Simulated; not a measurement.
# Si3GeO8: the cell at several levels of theory, part 2 of 3

The system is Si3GeO8 (tetragonal host), a generated structure that needn't be the ground state.

Plane waves. The steps go on from the part before.

### Step 3. Relaxation with r2SCAN

The cell of step 2 is the starting point.

File input.yaml:

```yaml
crystal:
  lattice:
    - [3.447454816, 0.0, 0.0]
    - [0.0, 5.5604937212, 0.0]
    - [0.0, 0.0, 6.9248271233]
  atoms:
    - { symbol: Si, position: [0.5, 0.2474150148, 0.590727189] }
    - { symbol: Si, position: [0.0, 0.0, -0.1079760892] }
    - { symbol: O, position: [0.5, 0.0, 0.4554952939] }
    - { symbol: O, position: [0.0, 0.2273172086, 0.0513431838] }
    - { symbol: O, position: [0.0, 0.237404372, 0.6739733028] }
    - { symbol: O, position: [0.5, 0.0, 0.8176968483] }
    - { symbol: Si, position: [0.5, 0.7525849852, 0.590727189] }
    - { symbol: Ge, position: [0.0, 0.5, -0.0730577812] }
    - { symbol: O, position: [0.5, 0.5, 0.4603496559] }
    - { symbol: O, position: [0.0, 0.7726827914, 0.0513431838] }
    - { symbol: O, position: [0.0, 0.762595628, 0.6739733028] }
    - { symbol: O, position: [0.5, 0.5, 0.815404721] }
kpoints:
  mp_grid: { grid: [6, 4, 4] }
hamiltonian:
  xc: r2scan
scf:
  occupations: { method: fermi_dirac, width: 0.02 }
relax:
  f_tol: 0.005
  cell: {}
```

What it wrote:

```text
Engine: dft, x86_64-unknown-linux-gnu
Pseudopotentials: kind: paw
Pseudopotential: Si, paw, valence charge 4, recommended cutoff 500 eV (meta_gga), Si.paw
Pseudopotential: O, paw, valence charge 6, recommended cutoff 500 eV (meta_gga), O.paw
Pseudopotential: Ge, paw, valence charge 14, recommended cutoff 500 eV (meta_gga), Ge.paw
Functional definition: r2SCAN
  parameter k0 = 0.174
  parameter k1 = 0.065
  parameter a1 = 4.9479
  exchange = r2scan_x(k0 = k0, k1 = k1, a1 = a1)
  correlation = r2scan_c
Crystal: 12 atoms, lattice volume = 132.746 Å³
Basis set: ecut = 500 eV, 3345 PW (Γ), exchange–correlation on 108×180×216 points (64 copies of the dense FFT grid, shifted against one another)
Bands: 49, of which v1, the nominal top of the filled ones, is band 37 counted from 1 (36 counted from 0)
Symmetry: 4 space group operations
Space group: Pmm2 (ITA 25), of the structure as read, at distance tolerance 5.1e-5 Å
k-points: 36 of 96 (time reversal used)
Non-local potential: Si, projectors of the file, l = 0: 2, l = 1: 2, l = 2: 2
Non-local potential: O, projectors of the file, l = 0: 2, l = 1: 2, l = 2: 1
Non-local potential: Ge, projectors of the file, l = 0: 2, l = 1: 2, l = 2: 3, l = 3: 1
PAW form: soft (Blöchl's): semilocal exchange-correlation on the pseudo side does not see the compensation charge
PAW frozen core: Si, regenerated for the run's functional (the file was generated under x = pbe(κ = 0.804, μ = 0.2195149727645171), c = pbe(β = 0.06672455060314922))
PAW frozen core: O, regenerated for the run's functional (the file was generated under x = pbe(κ = 0.804, μ = 0.2195149727645171), c = pbe(β = 0.06672455060314922))
PAW frozen core: Ge, regenerated for the run's functional (the file was generated under x = pbe(κ = 0.804, μ = 0.2195149727645171), c = pbe(β = 0.06672455060314922))
PAW one-centre angular grid: Si, 302 points (default); XC on 160 Gauss nodes
PAW one-centre angular grid: O, 302 points (default); XC on 160 Gauss nodes
PAW one-centre angular grid: Ge, 590 points (default); XC on 160 Gauss nodes
Initial density: superposition of atomic densities (neutral atoms: chi_scale 0, normalization atom), corrected by the library's trained network
Initial wavefunctions: pseudopotential atomic-orbital guess
Functional: x = r2scan, c = r2scan; τ floored in thin density (d = 2e-4 eV/Å³)
SCF iter   1: F=—  HF=-10775.909729 eV  |F-HF|=—  |Δ(HF+E_count)|=         —  Δρ=1.09e-2  dr2=2.01e-1  dr2_τ=8.29e-1  ethr=1.77e-3  ⟨swp⟩=8.3  Hψ=8745  notcnv=0  defer=51
preconditioner: auto → Resta (q_TF=auto, 2.475 Å⁻¹)  ε∞=2.9  [insulator: Δε(μ)=4.638 eV  Ē_g=19.895 eV  σ=0.020 eV  W_gap=1.00  n_scr=38 (ndim 8)  ℏωp=27.7 eV  f_vac=0.174  D(μ)=0.00/eV (n_scr^D=0)  ε∞_Penn≈2.9]
SCF iter   2: F=—  HF=-10776.308155 eV  |F-HF|=—  |Δ(HF+E_count)|=   3.98e-1  Δρ=6.49e-3  dr2=4.62e-2  dr2_τ=3.83e-3  ethr=2.71e-4  ⟨swp⟩=3.0  Hψ=3615  notcnv=0  defer=195
SCF iter   3: F=—  HF=-10776.304053 eV  |F-HF|=—  |Δ(HF+E_count)|=   4.10e-3  Δρ=2.45e-3  dr2=6.95e-3  dr2_τ=1.12e-3  ethr=6.24e-5  ⟨swp⟩=2.6  Hψ=2718  notcnv=0  defer=87
automatic band count: iteration 3 solves 46 bands in place of 49: the levels show a gap, and the empty bands left out lie too high to hold charge; the band table lists the bands solved (type scf.n_extra_bands for more)
SCF iter   4: F=—  HF=-10776.303146 eV  |F-HF|=—  |Δ(HF+E_count)|=   9.07e-4  Δρ=7.08e-4  dr2=4.89e-4  dr2_τ=1.19e-4  ethr=9.39e-6  ⟨swp⟩=2.7  Hψ=2772  notcnv=0  defer=87
SCF iter   5: F=—  HF=-10776.303153 eV  |F-HF|=—  |Δ(HF+E_count)|=   6.60e-6  Δρ=2.40e-4  dr2=5.26e-5  dr2_τ=5.80e-6  ethr=6.61e-7  ⟨swp⟩=2.0  Hψ=2598  notcnv=0  defer=87
SCF iter   6: F=—  HF=-10776.303259 eV  |F-HF|=—  |Δ(HF+E_count)|=   1.06e-4  Δρ=1.20e-4  dr2=1.63e-5  dr2_τ=2.28e-6  ethr=7.11e-8  ⟨swp⟩=2.1  Hψ=2735  notcnv=0  defer=87
SCF iter   7: F=—  HF=-10776.303260 eV  |F-HF|=—  |Δ(HF+E_count)|=   9.33e-7  Δρ=2.59e-5  dr2=8.69e-7  dr2_τ=7.45e-8  ethr=2.21e-8  ⟨swp⟩=2.0  Hψ=2454  notcnv=0  defer=87
SCF iter   8: F=—  HF=-10776.303260 eV  |F-HF|=—  |Δ(HF+E_count)|=   6.03e-7  Δρ=1.23e-5  dr2=1.74e-7  dr2_τ=1.69e-8  ethr=1.17e-9  ⟨swp⟩=2.0  Hψ=2901  notcnv=0  defer=87
SCF iter   9: F=-10776.303260 eV  HF=-10776.303260 eV  |F-HF|=8.12e-9  |Δ(HF+E_count)|=   6.96e-8  Δρ=4.21e-6  dr2=1.76e-8  dr2_τ=2.05e-9  ethr=1.35e-10  ⟨swp⟩=5.0  Hψ=6491  notcnv=0
SCF 1 converged in 9 iterations: F = -10776.303260 eV  dr2 = 1.76e-8
relax step   1: F+E_penalty+E_count = -10776.30326034 eV  Δ(F+E_penalty+E_count) = +0.000e0 eV  max|allowed force component| = 6.673e-1 eV/Å  Δτ_max = 0.0000 Å  P = -7.143 GPa  Ω = 132.746 Å³  (9 SCF iters, dr2 threshold 1.00e-7 eV, accepted)
[... from here on, the SCF cycles and remarks between the steps are left out ...]
relax step   2: F+E_penalty+E_count = -10776.40657346 eV  Δ(F+E_penalty+E_count) = -1.033e-1 eV  max|allowed force component| = 3.631e-1 eV/Å  Δτ_max = 0.0538 Å  P = -3.891 GPa  Ω = 127.265 Å³  energy of the carried Pulay correction = +2.996e-3 eV  (7 SCF iters, dr2 threshold 1.20e-6 eV, accepted)
relax step   3: F+E_penalty+E_count = -10776.47082364 eV  Δ(F+E_penalty+E_count) = -6.425e-2 eV  max|allowed force component| = 1.582e-1 eV/Å  Δτ_max = 0.0900 Å  P = +1.380 GPa  Ω = 119.220 Å³  energy of the carried Pulay correction = +7.629e-3 eV  (7 SCF iters, dr2 threshold 1.20e-6 eV, accepted)
relax step   4: F+E_penalty+E_count = -10776.48404917 eV  Δ(F+E_penalty+E_count) = -1.323e-2 eV  max|allowed force component| = 1.115e-1 eV/Å  Δτ_max = 0.0458 Å  P = +0.636 GPa  Ω = 117.330 Å³  energy of the carried Pulay correction = +8.761e-3 eV  (6 SCF iters, dr2 threshold 1.20e-6 eV, accepted)
relax step   5: F+E_penalty+E_count = -10776.48901680 eV  Δ(F+E_penalty+E_count) = -4.968e-3 eV  max|allowed force component| = 1.207e-1 eV/Å  Δτ_max = 0.0187 Å  P = -0.191 GPa  Ω = 116.789 Å³  energy of the carried Pulay correction = +9.089e-3 eV  (6 SCF iters, dr2 threshold 1.20e-6 eV, accepted)
relax step   6: F+E_penalty+E_count = -10776.49479327 eV  Δ(F+E_penalty+E_count) = -5.776e-3 eV  max|allowed force component| = 1.028e-1 eV/Å  Δτ_max = 0.0151 Å  P = -0.157 GPa  Ω = 116.801 Å³  energy of the carried Pulay correction = +9.081e-3 eV  (6 SCF iters, dr2 threshold 1.06e-6 eV, accepted)
relax step   7: F+E_penalty+E_count = -10776.49802395 eV  Δ(F+E_penalty+E_count) = -3.231e-3 eV  max|allowed force component| = 7.068e-2 eV/Å  Δτ_max = 0.0110 Å  P = -0.035 GPa  Ω = 116.829 Å³  energy of the carried Pulay correction = +9.064e-3 eV  (6 SCF iters, dr2 threshold 1.04e-6 eV, accepted)
relax step   8: F+E_penalty+E_count = -10776.49878364 eV  Δ(F+E_penalty+E_count) = -7.597e-4 eV  max|allowed force component| = 5.046e-2 eV/Å  Δτ_max = 0.0097 Å  P = +0.026 GPa  Ω = 116.886 Å³  energy of the carried Pulay correction = +9.030e-3 eV  (6 SCF iters, dr2 threshold 3.12e-7 eV, accepted)
relax step   9: F+E_penalty+E_count = -10776.49889949 eV  Δ(F+E_penalty+E_count) = -1.159e-4 eV  max|allowed force component| = 2.465e-2 eV/Å  Δτ_max = 0.0031 Å  P = -0.014 GPa  Ω = 116.897 Å³  energy of the carried Pulay correction = +9.023e-3 eV  (5 SCF iters, dr2 threshold 1.59e-7 eV, accepted)
relax step  10: F+E_penalty+E_count = -10776.49897133 eV  Δ(F+E_penalty+E_count) = -7.184e-5 eV  max|allowed force component| = 1.121e-2 eV/Å  Δτ_max = 0.0026 Å  P = +0.023 GPa  Ω = 116.839 Å³  energy of the carried Pulay correction = +9.059e-3 eV  (5 SCF iters, dr2 threshold 3.80e-8 eV, accepted)
relax step  11: F+E_penalty+E_count = -10776.49897693 eV  Δ(F+E_penalty+E_count) = -5.591e-6 eV  max|allowed force component| = 4.670e-3 eV/Å  Δτ_max = 0.0011 Å  P = -0.006 GPa  Ω = 116.847 Å³  energy of the carried Pulay correction = +9.053e-3 eV  (5 SCF iters, dr2 threshold 8.12e-9 eV, accepted)
relax step  12: F+E_penalty+E_count = -10776.48723957 eV  Δ(F+E_penalty+E_count) = +1.174e-2 eV  max|allowed force component| = 4.210e-3 eV/Å  Δτ_max = 0.0000 Å  P = +0.053 GPa  Ω = 116.847 Å³  stress off target by 6.63e-2 GPa  SCF on the basis re-selected at this cell (its energy is not comparable with the rows above)  (6 SCF iters)
relax step  13: F+E_penalty+E_count = -10776.48716418 eV  Δ(F+E_penalty+E_count) = +7.539e-5 eV  max|allowed force component| = 7.184e-3 eV/Å  Δτ_max = 0.0023 Å  P = -0.042 GPa  Ω = 116.996 Å³  energy of the carried Pulay correction = -9.396e-5 eV  (6 SCF iters, dr2 threshold 1.10e-8 eV, accepted)
relax step  14: F+E_penalty+E_count = -10776.48715289 eV  Δ(F+E_penalty+E_count) = +1.129e-5 eV  max|allowed force component| = 6.171e-3 eV/Å  Δτ_max = 0.0010 Å  P = +0.016 GPa  Ω = 117.022 Å³  energy of the carried Pulay correction = -1.096e-4 eV  (5 SCF iters, dr2 threshold 1.74e-8 eV, accepted)
relax step  15: F+E_penalty+E_count = -10776.48716134 eV  Δ(F+E_penalty+E_count) = -8.448e-6 eV  max|allowed force component| = 3.652e-3 eV/Å  Δτ_max = 0.0004 Å  P = -0.001 GPa  Ω = 117.010 Å³  energy of the carried Pulay correction = -1.020e-4 eV  (5 SCF iters, dr2 threshold 2.38e-9 eV, accepted)
relax step  16: F+E_penalty+E_count = -10776.48722866 eV  Δ(F+E_penalty+E_count) = -6.732e-5 eV  max|allowed force component| = 3.624e-3 eV/Å  Δτ_max = 0.0000 Å  P = -0.002 GPa  Ω = 117.010 Å³  stress off target by 5.33e-3 GPa  SCF on the basis re-selected at this cell (its energy is not comparable with the rows above)  (4 SCF iters)
basis re-selected at this cell: Δ(F+E_penalty+E_count) = -6.732e-5 eV, ΔP = -0.000 GPa vs the last step (what re-selecting the basis moved, of the pressure what is left beyond the Pulay correction that the steps carried, after the strain that the cell walked since its last selection, with what the two solves' SCF thresholds leave and, on support functions, any second-order correction that the steps lacked; it is no measure of the basis error at this ecutwfc). This SCF's stress stands 5.33e-3 GPa from its target on what of the cell is left free (relax.cell.stress_tol is 5.00e-2 GPa) and its largest allowed force component is 3.62e-3 eV/Å (relax.f_tol is 5.00e-3 eV/Å): within both
SCF converged after 4 iterations
Free energy (F): -10776.487229 eV
Harris-Foulkes:  -10776.487229 eV  (|F-HF|=1.22e-10)
Internal energy: -10776.487229 eV  (E = F + TS)
E sigma→0 (E₀):  -10776.487229 eV
Fermi energy:    8.821571 eV
--- Per-component energies (eV) ---
  E_band       = -252.546177
  E_kinetic    = 1686.750865
  E_local      = -6197.079561  (includes V_loc(G=0)·N_el)
  E_nonlocal   = 871.229845
  E_hartree    = 2521.915903
  E_xc         = -818.728093
  E_vxc        = -1076.583355  (∫ρ·V_xc dr)
  E_paw        = -4884.327510  (= ΣΔE_a)
  E_vpaw       = -646.756958  (= ΣTr[D̂ρ^β])
  E_aug_tail   = 0.008357  (compensation charges beyond the density's cutoff)
  E_vtau       = 66.052509  (kinetic-family band-sum trace: ∫τ·v_τ [+ j·A + Jᵃ·Aᵃ] dr)
  E_ewald      = -3954.686443
  E_core_change = -1.570592  (= ΣΔE_core)
  E_smearing   = -0.000000  (= −TS)
  E_closure    = 0.000000  (closes the sum)
  Σ components = -10776.487229   (vs F -10776.487229, Δ=0.00e0)
--- Forces (eV/Å), atoms counted from 1 ---
  atom   1  Si    -0.00000000     0.00036098     0.00090090
  atom   2  Si    -0.00000000    -0.00000000     0.00227892
  atom   3  O      0.00000000     0.00000000     0.00017334
  atom   4  O      0.00000000     0.00137304    -0.00086716
  atom   5  O      0.00000000    -0.00021788    -0.00236703
  atom   6  O      0.00000000     0.00000000    -0.00118132
  atom   7  Si     0.00000000    -0.00036098     0.00090090
  atom   8  Ge    -0.00000000     0.00000000     0.00362305
  atom   9  O      0.00000000     0.00000000     0.00119157
  atom  10  O      0.00000000    -0.00137304    -0.00086716
  atom  11  O     -0.00000000     0.00021788    -0.00236703
  atom  12  O     -0.00000000     0.00000000    -0.00143173
  max |Σ_I F_I| component: 1.27e-5 eV/Å
--- Stress (GPa, compression-positive) ---
        0.000799       0.000000       0.000000
        0.000000      -0.005326       0.000000
        0.000000       0.000000      -0.000741
  P = ⅓ Tr σ = -0.0018 GPa (-0.018 kbar)
--- Band table (eV; the first three rows and the last of 36) ---
  k-point 0: bands = ["-18.2510", "-18.0974", "-17.9510", "-17.9471", "-17.7328", "-15.7556", "-13.4133", "-13.2642", "-13.2535", "-12.1022", "-11.9777", "-11.7158", "-11.2616", "-1.5145", "-1.3353", "-1.1478", "0.5895", "0.6732", "0.8306", "0.8539", "1.0485", "1.8929", "1.9579", "2.0091", "2.9697", "3.4353", "4.0446", "4.2333", "4.3515", "5.0694", "5.1632", "5.1773", "5.5013", "5.6928", "5.9421", "6.0035", "6.2207", "11.1875", "12.5863", "13.4633", "13.5718", "14.3080", "16.7332", "17.9910", "18.0907", "18.3090", "18.8473", "19.8958", "20.1200"]
[... 3 lines left out ...]
--- Relaxed structure (14 steps of the walk, 14 accepted, 2 SCFs on fresh bases) ---
  F+E_penalty+E_count = -10776.48722866 eV   max|allowed force component| = 3.624e-3 eV/Å   (the final SCF, on the basis selected at the relaxed cell)
  cell:  # Å, volume = 117.0100 Å³
    - [3.333189005408835, 0.0, 0.0]
    - [0.0, 5.583957676459543, 0.0]
    - [0.0, 0.0, 6.286671522645469]
  atoms:
    - { symbol: Si, position: [0.49999999999999994, 0.24744976286711678, 0.5692981341257961] }
    - { symbol: Si, position: [-2.8587306181808005e-35, -7.718080110511516e-21, -0.08760832031085655] }
    - { symbol: O, position: [0.49999999999999994, -7.718080110511516e-21, 0.4275415479084109] }
    - { symbol: O, position: [-3.03330958723001e-35, 0.22877470599586194, 0.08056754073532352] }
    - { symbol: O, position: [-8.576191854542402e-35, 0.23858237796570175, 0.6626614928572202] }
    - { symbol: O, position: [0.49999999999999994, -7.718080110511516e-21, 0.8289729077708707] }
    - { symbol: Si, position: [0.49999999999999994, 0.7525502371328835, 0.5692981341257961] }
    - { symbol: Ge, position: [-2.8587306181808005e-35, 0.5, -0.05023232508010152] }
    - { symbol: O, position: [0.49999999999999994, 0.5, 0.43087582603322505] }
    - { symbol: O, position: [-1.6366778348363364e-35, 0.7712252940041384, 0.08056754073532352] }
    - { symbol: O, position: [-8.576191854542402e-35, 0.7614176220342982, 0.6626614928572202] }
    - { symbol: O, position: [0.49999999999999994, 0.5, 0.825396028141772] }
```

It took 43 s on 1 × NVIDIA H100 80GB HBM3 with 2 threads of AMD EPYC 7R13 (Zen 3), shared host; peak host memory 1.2 GiB.

The steps:

```csv
step,energy change (meV/atom),largest force (eV/Å),pressure (GPa),volume (Å³/atom)
1,0.0,0.6673,-7.14,11.062
2,-8.6,0.3631,-3.89,10.605
3,-14.0,0.1582,1.38,9.935
4,-15.1,0.1115,0.64,9.778
5,-15.5,0.1207,-0.19,9.732
6,-16.0,0.1028,-0.16,9.733
7,-16.2,0.0707,-0.03,9.736
8,-16.3,0.0505,0.03,9.740
9,-16.3,0.0246,-0.01,9.741
10,-16.3,0.0112,0.02,9.737
11,-16.3,0.0047,-0.01,9.737
12,-15.3,0.0042,0.05,9.737
13,-15.3,0.0072,-0.04,9.750
14,-15.3,0.0062,0.02,9.752
15,-15.3,0.0037,0.00,9.751
16,-15.3,0.0036,0.00,9.751
```

Step 12 solves the same cell on a plane-wave basis chosen anew, so the energy can jump there without a move.

The table lists every geometry solved, with passes on a fresh basis, whose energies don't compare exactly with the rows above.

|  | before | after | change |
| --- | --- | --- | --- |
| a (Å) | 3.447 | 3.333 | -3.31 % |
| b (Å) | 5.560 | 5.584 | +0.42 % |
| c (Å) | 6.925 | 6.287 | -9.22 % |
| volume (Å³/atom) | 11.062 | 9.751 | -11.85 % |
| shortest distance (Å) | 1.664 | 1.644 | -1.20 % |
| space group | Pmm2 | Pmm2 | same |

(Continued in part 3 of 3.)
